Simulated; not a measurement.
# C₂H₆BNO: two torsions

How does the energy of C₂H₆BNO, SMILES BN=CCO change over two coordinates at once? A grid of runs gives the map.

The runs use an electronic-structure code; RKS PBE0-D4/def2-SVP.

### Step 1. The system as given

SMILES `BN=CCO`, 11 atoms, charge 0, spin multiplicity 1.

Atoms are counted from 1 here; the program's logs count them from 0.

Bond lengths: B1–N2 1.362 Å, B1–H6 1.219 Å, B1–H7 1.219 Å, N2–C3 1.257 Å, C3–C4 1.511 Å, C3–H8 1.115 Å, C4–O5 1.399 Å, C4–H9 1.123 Å, C4–H10 1.123 Å, O5–H11 0.972 Å. Angles: N2–B1–H6 119.0°, N2–B1–H7 119.1°, H6–B1–H7 121.9°, B1–N2–C3 171.8°, N2–C3–C4 123.8°, N2–C3–H8 121.0°, C4–C3–H8 115.2°, C3–C4–O5 110.5°, C3–C4–H9 106.7°, C3–C4–H10 106.7°, O5–C4–H9 113.5°, O5–C4–H10 113.5°, H9–C4–H10 105.3°, C4–O5–H11 107.9°.

Geometry (Å):

```
B    -2.1961    0.1581    0.2515
N    -0.9459   -0.2972    0.5407
C     0.2632   -0.6126    0.6724
C     1.3724   -0.0687   -0.1976
O     0.8577    0.8117   -1.1553
H    -2.6098    1.1527    0.8221
H    -2.8847   -0.4642   -0.5387
H     0.5871   -1.3310    1.4618
H     1.8992   -0.9555   -0.6417
H     2.1205    0.4070    0.4916
H     1.6017    1.1429   -1.6863
```

This geometry comes from a loose relaxation at PBE in a small basis, which is not shown.

### Step 2. Relaxing the molecule

Contents of input.yaml:

```yaml
crystal:
  periodic: [false, false, false]
  atoms:
    - { symbol: B, position_ang: [-2.196063, 0.15806, 0.251513] }
    - { symbol: "N", position_ang: [-0.945914, -0.297237, 0.54069] }
    - { symbol: C, position_ang: [0.263219, -0.612633, 0.672422] }
    - { symbol: C, position_ang: [1.372425, -0.068738, -0.197639] }
    - { symbol: O, position_ang: [0.857703, 0.811721, -1.155262] }
    - { symbol: H, position_ang: [-2.609809, 1.152679, 0.822143] }
    - { symbol: H, position_ang: [-2.884717, -0.46421, -0.538749] }
    - { symbol: H, position_ang: [0.587096, -1.331017, 1.46183] }
    - { symbol: H, position_ang: [1.899248, -0.955452, -0.641693] }
    - { symbol: H, position_ang: [2.120482, 0.406968, 0.491628] }
    - { symbol: H, position_ang: [1.601732, 1.142859, -1.686282] }
basis:
  gaussian: { orbitals: def2-SVP }
hamiltonian:
  xc: pbe0
  dispersion: d4
output:
  forces: true
relax:
  f_tol: 0.003
  max_steps: 120
```

On the command line:

```console
> dft run input.yaml --threads 1 --pin off --max-ram 2560MiB --backend cpu --events-out ev --progress --plain --runs-dir out
```

Log, shortened:

```text
Warning: RAYON_NUM_THREADS=1 ignored (pool sized by the plan → 1); use --threads N
[...]
Functional definition: PBE0
[...]
1130 factors; integrals over basis functions are off by at most 3.3e-4 eV
[...]
mean field -6372.45206556 eV, -234.1832940062 hartree, gradient 7.8e-5 eV, S^2 0.000000; 0 other end points of the search recorded, 0 dependent functions left out
[...]
reference -6372.45209354 eV, -234.1832950346 hartree; 19, 19 occupied and 81, 81 virtual orbitals, 1130 factors
relax step   1: F+E_penalty+E_count = -6372.60242653 eV  Δ(F+E_penalty+E_count) = +0.000e0 eV  max|allowed force component| = 7.525e-1 eV/Å  Δτ_max = 0.0000 Å  (26 SCF iters, accepted)
[...]
relax step   3: F+E_penalty+E_count = -6372.62360093 eV  Δ(F+E_penalty+E_count) = -1.319e-3 eV  max|allowed force component| = 3.186e-2 eV/Å  Δτ_max = 0.0047 Å  (24 SCF iters, accepted)
[...]
relax step   5: F+E_penalty+E_count = -6372.62372603 eV  Δ(F+E_penalty+E_count) = -7.870e-5 eV  max|allowed force component| = 1.063e-2 eV/Å  Δτ_max = 0.0019 Å  (24 SCF iters, accepted)
[...]
relax step   7: F+E_penalty+E_count = -6372.62377188 eV  Δ(F+E_penalty+E_count) = -3.134e-5 eV  max|allowed force component| = 3.518e-3 eV/Å  Δτ_max = 0.0035 Å  (24 SCF iters, accepted)
[...]
relax step   8: F+E_penalty+E_count = -6372.62378229 eV  Δ(F+E_penalty+E_count) = -1.042e-5 eV  max|allowed force component| = 4.407e-3 eV/Å  Δτ_max = 0.0029 Å  (23 SCF iters, accepted)
[...]
relax step   9: F+E_penalty+E_count = -6372.62378637 eV  Δ(F+E_penalty+E_count) = -4.080e-6 eV  max|allowed force component| = 2.066e-3 eV/Å  Δτ_max = 0.0022 Å  (24 SCF iters, accepted)
1130 factors; integrals over basis functions are off by at most 3.1e-4 eV
[...]
mean field -6372.47268872 eV, -234.1840518932 hartree, gradient 1.1e-5 eV, S^2 0.000000; 1 other end points of the search recorded, 0 dependent functions left out
[...]
reference -6372.47271662 eV, -234.1840529187 hartree; 19, 19 occupied and 81, 81 virtual orbitals, 1130 factors
Total energy: -6372.62381428 eV, -234.1896056552 hartree
Atom 0 at    -2.181214     0.157386     0.247607 Å, force     0.002066     0.000141    -0.000514 eV/Å
Atom 1 at    -0.938474    -0.301736     0.545737 Å, force    -0.001123     0.001045    -0.000563 eV/Å
Atom 2 at     0.260927    -0.609095     0.671495 Å, force    -0.000383    -0.001702     0.000709 eV/Å
Atom 3 at     1.364083    -0.069543    -0.194428 Å, force     0.000198    -0.000392     0.000907 eV/Å
Atom 4 at     0.855648     0.809172    -1.139221 Å, force    -0.000706     0.000634    -0.001052 eV/Å
Atom 5 at    -2.589305     1.148991     0.809530 Å, force    -0.000304    -0.000459     0.000285 eV/Å
Atom 6 at    -2.860777    -0.462103    -0.539805 Å, force    -0.000041     0.000123     0.000256 eV/Å
Atom 7 at     0.585992    -1.320292     1.454823 Å, force     0.000136     0.000221     0.000258 eV/Å
Atom 8 at     1.879000    -0.946683    -0.644361 Å, force    -0.000084     0.000173    -0.000272 eV/Å
Atom 9 at     2.107293     0.400956     0.486175 Å, force     0.000054     0.000400    -0.000326 eV/Å
Atom 10 at     1.582230     1.135946    -1.676951 Å, force     0.000188    -0.000184     0.000311 eV/Å
Dipole moment:     0.856756    -0.117277    -0.033188 e Å
```

Run time: 38 s. Hardware: 1 thread of Arm Neoverse V2, shared host; peak memory 0.2 GiB.

Relaxation path:

```tsv
step	energy from step 1 (eV)	largest force component (eV/Å)
1	0.0000	0.7525
2	-0.0199	0.2134
3	-0.0212	0.0319
4	-0.0212	0.0275
5	-0.0213	0.0106
6	-0.0213	0.0098
7	-0.0213	0.0035
8	-0.0214	0.0044
9	-0.0214	0.0021
```

Bonds that changed most:

```tsv
bond	before (Å)	after (Å)	change (Å)
C4–O5	1.399	1.387	-0.012
N2–C3	1.257	1.245	-0.012
O5–H11	0.972	0.961	-0.011
C4–H9	1.123	1.112	-0.011
C4–H10	1.123	1.112	-0.011
C3–H8	1.115	1.107	-0.009
B1–H6	1.219	1.211	-0.008
B1–H7	1.219	1.211	-0.008
```

### Step 3. Setting up the map

First coordinate, dihedral C3–C4–O5–H11: 18 values from −180 to 160 °, periodic. Second coordinate, dihedral N2–C3–C4–O5: 18 values from −180 to 160 °, periodic.

Nothing else is relaxed (all other coordinates rigid). Energies count from the relaxed molecule at the same level. Points are written as (first, second).

Below, 3 of the grid's runs; all are launched alike.

### Step 4. Point (0°, 0°)

Contents of input.yaml:

```yaml
crystal:
  periodic: [false, false, false]
  atoms:
    - { symbol: B, position_ang: [-2.181214, 0.157386, 0.247607] }
    - { symbol: "N", position_ang: [-0.938474, -0.301736, 0.545737] }
    - { symbol: C, position_ang: [0.260927, -0.609095, 0.671495] }
    - { symbol: C, position_ang: [1.364083, -0.069543, -0.194428] }
    - { symbol: O, position_ang: [0.855487, 0.808215, -1.140023] }
    - { symbol: H, position_ang: [-2.589305, 1.148991, 0.80953] }
    - { symbol: H, position_ang: [-2.860777, -0.462103, -0.539805] }
    - { symbol: H, position_ang: [0.585992, -1.320292, 1.454823] }
    - { symbol: H, position_ang: [1.879646, -0.946715, -0.643558] }
    - { symbol: H, position_ang: [2.106793, 0.401855, 0.486099] }
    - { symbol: H, position_ang: [-0.096403, 0.869324, -1.021578] }
basis:
  gaussian: { orbitals: def2-SVP }
hamiltonian:
  xc: pbe0
  dispersion: d4
output:
  forces: true
```

On the command line:

```console
> dft run input.yaml --threads 1 --pin off --max-ram 2560MiB --backend cpu --events-out ev --progress --plain --runs-dir out
```

Log, shortened:

```text
Warning: RAYON_NUM_THREADS=1 ignored (pool sized by the plan → 1); use --threads N
[...]
Functional definition: PBE0
[...]
1016 factors; integrals over basis functions are off by at most 1.3e-3 eV
[...]
mean field -6372.55003075 eV, -234.1868941603 hartree, gradient 3.8e-5 eV, S^2 0.000000; 0 other end points of the search recorded, 0 dependent functions left out
[...]
reference -6372.55005721 eV, -234.1868951330 hartree; 19, 19 occupied and 81, 81 virtual orbitals, 1016 factors
Total energy: -6372.70463281 eV, -234.1925756814 hartree
Atom 0 at    -2.181214     0.157386     0.247607 Å, force    -0.317683    -0.010421     0.076089 eV/Å
Atom 1 at    -0.938474    -0.301736     0.545737 Å, force     0.141749     0.145961    -0.202221 eV/Å
Atom 2 at     0.260927    -0.609095     0.671495 Å, force     0.438692    -0.558992     0.577586 eV/Å
Atom 3 at     1.364083    -0.069543    -0.194428 Å, force    -0.816995     0.234431    -0.115659 eV/Å
Atom 4 at     0.855487     0.808215    -1.140023 Å, force     1.012575     0.021958    -0.229699 eV/Å
Atom 5 at    -2.589305     1.148991     0.809530 Å, force     0.019867     0.000172    -0.021178 eV/Å
Atom 6 at    -2.860777    -0.462103    -0.539805 Å, force     0.022805     0.016911    -0.007612 eV/Å
Atom 7 at     0.585992    -1.320292     1.454823 Å, force    -0.119652     0.002531     0.021961 eV/Å
Atom 8 at     1.879646    -0.946715    -0.643558 Å, force    -0.046726     0.133997    -0.097917 eV/Å
Atom 9 at     2.106793     0.401855     0.486099 Å, force    -0.055283     0.083047    -0.140602 eV/Å
Atom 10 at    -0.096403     0.869324    -1.021578 Å, force    -0.279349    -0.069596     0.139252 eV/Å
Dipole moment:     0.292637    -0.274570     0.268905 e Å
```

Wall time 3.3 s (1 thread of Arm Neoverse V2, shared host); peak memory 0.18 GiB.

On the map this point reads −1.86 kcal/mol.

### Step 5. Point (40°, 160°)

Contents of input.yaml:

```yaml
crystal:
  periodic: [false, false, false]
  atoms:
    - { symbol: B, position_ang: [-2.181214, 0.157386, 0.247607] }
    - { symbol: "N", position_ang: [-0.938474, -0.301736, 0.545737] }
    - { symbol: C, position_ang: [0.260927, -0.609095, 0.671495] }
    - { symbol: C, position_ang: [1.364083, -0.069543, -0.194428] }
    - { symbol: O, position_ang: [2.591973, -0.217699, 0.43296] }
    - { symbol: H, position_ang: [-2.589305, 1.148991, 0.80953] }
    - { symbol: H, position_ang: [-2.860777, -0.462103, -0.539805] }
    - { symbol: H, position_ang: [0.585992, -1.320292, 1.454823] }
    - { symbol: H, position_ang: [1.110608, 0.990404, -0.416278] }
    - { symbol: H, position_ang: [1.301698, -0.605254, -1.16709] }
    - { symbol: H, position_ang: [2.611369, -1.07266, 0.871734] }
basis:
  gaussian: { orbitals: def2-SVP }
hamiltonian:
  xc: pbe0
  dispersion: d4
output:
  forces: true
```

On the command line:

```console
> dft run input.yaml --threads 1 --pin off --max-ram 2560MiB --backend cpu --events-out ev --progress --plain --runs-dir out
```

Log, shortened:

```text
Warning: RAYON_NUM_THREADS=1 ignored (pool sized by the plan → 1); use --threads N
[...]
Functional definition: PBE0
[...]
1017 factors; integrals over basis functions are off by at most 1.1e-3 eV
[...]
mean field -6372.37463175 eV, -234.1804483662 hartree, gradient 1.6e-5 eV, S^2 0.000000; 0 other end points of the search recorded, 0 dependent functions left out
[...]
reference -6372.37465824 eV, -234.1804493396 hartree; 19, 19 occupied and 81, 81 virtual orbitals, 1017 factors
Total energy: -6372.51945297 eV, -234.1857704479 hartree
Atom 0 at    -2.181214     0.157386     0.247607 Å, force    -0.103941    -0.051076     0.092911 eV/Å
Atom 1 at    -0.938474    -0.301736     0.545737 Å, force    -0.085209    -0.025313    -0.023839 eV/Å
Atom 2 at     0.260927    -0.609095     0.671495 Å, force    -0.289591     0.160166    -0.022172 eV/Å
Atom 3 at     1.364083    -0.069543    -0.194428 Å, force    -0.465000    -0.223774    -0.072562 eV/Å
Atom 4 at     2.591973    -0.217699     0.432960 Å, force     0.353012     0.521295    -0.092191 eV/Å
Atom 5 at    -2.589305     1.148991     0.809530 Å, force    -0.001854     0.002341    -0.006062 eV/Å
Atom 6 at    -2.860777    -0.462103    -0.539805 Å, force     0.011159     0.020169    -0.028079 eV/Å
Atom 7 at     0.585992    -1.320292     1.454823 Å, force    -0.073082    -0.101696     0.104645 eV/Å
Atom 8 at     1.110608     0.990404    -0.416278 Å, force     0.509233    -0.220030     0.161609 eV/Å
Atom 9 at     1.301698    -0.605254    -1.167090 Å, force     0.102230     0.010759    -0.041603 eV/Å
Atom 10 at     2.611369    -1.072660     0.871734 Å, force     0.043043    -0.092841    -0.072657 eV/Å
Dipole moment:     0.267289    -0.327614     0.033979 e Å
```

Wall time 3.1 s (1 thread of Arm Neoverse V2, shared host); peak memory 0.18 GiB.

That is 2.41 kcal/mol from the zero.

### Step 6. The run at (20°, 40°)

Contents of input.yaml:

```yaml
crystal:
  periodic: [false, false, false]
  atoms:
    - { symbol: B, position_ang: [-2.181214, 0.157386, 0.247607] }
    - { symbol: "N", position_ang: [-0.938474, -0.301736, 0.545737] }
    - { symbol: C, position_ang: [0.260927, -0.609095, 0.671495] }
    - { symbol: C, position_ang: [1.364083, -0.069543, -0.194428] }
    - { symbol: O, position_ang: [1.164962, 1.27837, -0.452811] }
    - { symbol: H, position_ang: [-2.589305, 1.148991, 0.80953] }
    - { symbol: H, position_ang: [-2.860777, -0.462103, -0.539805] }
    - { symbol: H, position_ang: [0.585992, -1.320292, 1.454823] }
    - { symbol: H, position_ang: [1.38581, -0.693445, -1.114878] }
    - { symbol: H, position_ang: [2.320086, -0.277608, 0.334456] }
    - { symbol: H, position_ang: [0.567863, 1.633375, 0.211494] }
basis:
  gaussian: { orbitals: def2-SVP }
hamiltonian:
  xc: pbe0
  dispersion: d4
output:
  forces: true
```

On the command line:

```console
> dft run input.yaml --threads 1 --pin off --max-ram 2560MiB --backend cpu --events-out ev --progress --plain --runs-dir out
```

Log, shortened:

```text
Warning: RAYON_NUM_THREADS=1 ignored (pool sized by the plan → 1); use --threads N
[...]
Functional definition: PBE0
[...]
1016 factors; integrals over basis functions are off by at most 1.3e-3 eV
[...]
mean field -6372.38099766 eV, -234.1806823092 hartree, gradient 8.4e-5 eV, S^2 0.000000; 0 other end points of the search recorded, 0 dependent functions left out
[...]
reference -6372.38102396 eV, -234.1806832755 hartree; 19, 19 occupied and 81, 81 virtual orbitals, 1016 factors
Total energy: -6372.53392687 eV, -234.1863023539 hartree
Atom 0 at    -2.181214     0.157386     0.247607 Å, force    -0.096797    -0.003064     0.066833 eV/Å
Atom 1 at    -0.938474    -0.301736     0.545737 Å, force    -0.125287     0.213020    -0.053705 eV/Å
Atom 2 at     0.260927    -0.609095     0.671495 Å, force     0.226045    -0.762510     0.280600 eV/Å
Atom 3 at     1.364083    -0.069543    -0.194428 Å, force    -0.089665    -0.035502     0.594632 eV/Å
Atom 4 at     1.164962     1.278370    -0.452811 Å, force     0.315556     0.104129    -0.729367 eV/Å
Atom 5 at    -2.589305     1.148991     0.809530 Å, force     0.006381     0.016570    -0.014165 eV/Å
Atom 6 at    -2.860777    -0.462103    -0.539805 Å, force     0.020868     0.012908     0.002756 eV/Å
Atom 7 at     0.585992    -1.320292     1.454823 Å, force    -0.192171    -0.114536    -0.004823 eV/Å
Atom 8 at     1.385810    -0.693445    -1.114878 Å, force     0.007231     0.394534    -0.067469 eV/Å
Atom 9 at     2.320086    -0.277608     0.334456 Å, force    -0.028387     0.169927    -0.118417 eV/Å
Atom 10 at     0.567863     1.633375     0.211494 Å, force    -0.043772     0.004524     0.043124 eV/Å
Dipole moment:     0.312491    -0.242089     0.252804 e Å
```

It took 3.2 s on 1 thread of Arm Neoverse V2, shared host; peak memory 0.18 GiB.

Energy on the map's scale: 2.07 kcal/mol.

### Step 7. All points together

324 points were computed. Energies in kcal/mol, from the relaxed molecule at the same level; the table lists every other line.

| dihedral N2–C3–C4–O5 (°) ↓, dihedral C3–C4–O5–H11 (°) → | −180 | −140 | −100 | −60 | −20 | 20 | 60 | 100 | 140 |
| --- | --- | --- | --- | --- | --- | --- | --- | --- | --- |
| 140 | 0.91 | 1.72 | 1.23 | 0.58 | 2.38 | 3.03 | 1.85 | 1.55 | 1.16 |
| 100 | 3.01 | 3.66 | 2.85 | 1.78 | 3.67 | 4.46 | 3.40 | 3.56 | 3.37 |
| 60 | 3.54 | 3.67 | 3.30 | 2.04 | 3.20 | 4.25 | 3.79 | 4.73 | 4.73 |
| 20 | 0.68 | 0.85 | 0.58 | −0.76 | −1.12 | −0.46 | 0.02 | 1.44 | 1.68 |
| −20 | 0.68 | 1.68 | 1.44 | 0.03 | −0.46 | −1.12 | −0.76 | 0.58 | 0.85 |
| −60 | 3.54 | 4.73 | 4.73 | 3.79 | 4.25 | 3.20 | 2.04 | 3.30 | 3.67 |
| −100 | 3.01 | 3.37 | 3.56 | 3.40 | 4.46 | 3.67 | 1.78 | 2.85 | 3.66 |
| −140 | 0.91 | 1.16 | 1.55 | 1.85 | 3.03 | 2.38 | 0.58 | 1.23 | 1.72 |
| −180 | 0.51 | 1.10 | 1.21 | 1.31 | 3.12 | 3.12 | 1.31 | 1.21 | 1.10 |

The largest force on an atom (eV/Å) at each point:

```
dihedral N2–C3–C4–O5 (°) ↓, dihedral C3–C4–O5–H11 (°) →  −180  −140  −100   −60   −20    20    60   100   140
                                                    140  0.84  0.93  0.93  0.91  0.85  0.68  0.68  0.71  0.75
                                                    100  1.00  1.07  1.11  1.09  1.08  0.98  0.93  1.00  1.02
                                                     60  0.66  0.62  0.72  0.84  0.92  0.80  0.83  0.72  0.73
                                                     20  0.22  0.30  0.62  0.87  0.97  0.92  0.95  0.74  0.40
                                                    −20  0.22  0.40  0.74  0.95  0.92  0.97  0.87  0.62  0.30
                                                    −60  0.66  0.73  0.72  0.83  0.80  0.92  0.84  0.72  0.62
                                                   −100  1.00  1.02  1.00  0.93  0.98  1.08  1.09  1.11  1.07
                                                   −140  0.84  0.75  0.71  0.68  0.68  0.85  0.91  0.93  0.93
                                                   −180  0.65  0.64  0.60  0.67  0.59  0.59  0.67  0.60  0.64
```

### Step 8. Outcome

| quantity | value |
| --- | --- |
| lowest point | (0°, 0°), −1.86 kcal/mol |
| highest computed point | (−120°, −60°), 6.89 kcal/mol above the lowest |
| largest force on an atom (eV/Å) | 0.00 at (−180°, 0°) to 1.11 at (100°, −100°); 1.04 at the lowest point |
| time for the whole task | 19 min on 1 thread, shared host |

What this shows: The lowest computed point is at (0°, 0°), −1.86 kcal/mol from the relaxed molecule at the same level. The highest computed point, (−120°, −60°), lies 6.89 kcal/mol above the lowest.
